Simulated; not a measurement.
NaTb2Sc2FeO9, 15 atoms in the cell. Symmetry: C2/m, No. 12, monoclinic system. The conventional cell has a = 9.589 Å, b = 5.538 Å, c = 6.771 Å, α = 90.00°, β = 91.21°, γ = 90.00°. Na (site symmetry 2/m) has 2 O at 2.25 Å as nearest neighbours. Around Tb (site symmetry m) lie 6 O at 2.33 to 2.59 Å. Around Sc (site symmetry m) lie 5 O at 1.96 to 2.11 Å. Fe (site symmetry 2/m) is surrounded by 6 O at 1.80 to 1.91 Å. O (site symmetry -1) is surrounded by 2 Sc at 1.96 Å. O (site symmetry 2/m) has 2 Sc at 2.00 Å as nearest neighbours. O (site symmetry 1) has 1 Fe at 1.91 Å and 1 Sc at 2.11 Å as nearest neighbours. O (site symmetry m) has 1 Fe at 1.80 Å as nearest neighbours. The cell was built by a generator and needn't be a form met in nature.

| Item | Value |
| --- | --- |
| Program | unnamed code |
| Task | relaxation of cell and atoms |
| Functional | LDA |
| Potentials or basis | built-in PAW |
| Cutoff | 420 eV (not typed: the program's choice for these potentials) |
| k mesh | 4 × 4 × 3 |
| Occupations | fermi-dirac, width 0.05 eV |
| Spin | collinear spin, ferromagnetic start |
| Starting moments | [0.0, 6.0, 6.0, 0.0, 0.0, 3.0, 0.0, 0.0, 0.0, 0.0, 0.0, 0.0, 0.0, 0.0, 0.0] μB |

Potentials or basis: built-in PAW.

Command:

```sh
$ dft run input.yaml --threads 8 --pin off --max-ram 20480MiB --backend cpu --events-out ev --progress --plain --runs-dir out
```

Hardware: 8 threads of Intel(R) Xeon(R) Platinum 8259CL CPU @ 2.50GHz (Skylake/Cascade Lake), with other jobs on the host.

Problem. How long does it take, and how much memory?

Solution. It took 3.1 min on 8 threads of Intel(R) Xeon(R) Platinum 8259CL CPU @ 2.50GHz (Skylake/Cascade Lake), on a shared host, peak memory 1.6 GiB. Counts: scf iterations 184, plane waves 3227, k points 17, bands 93, ion steps 11.
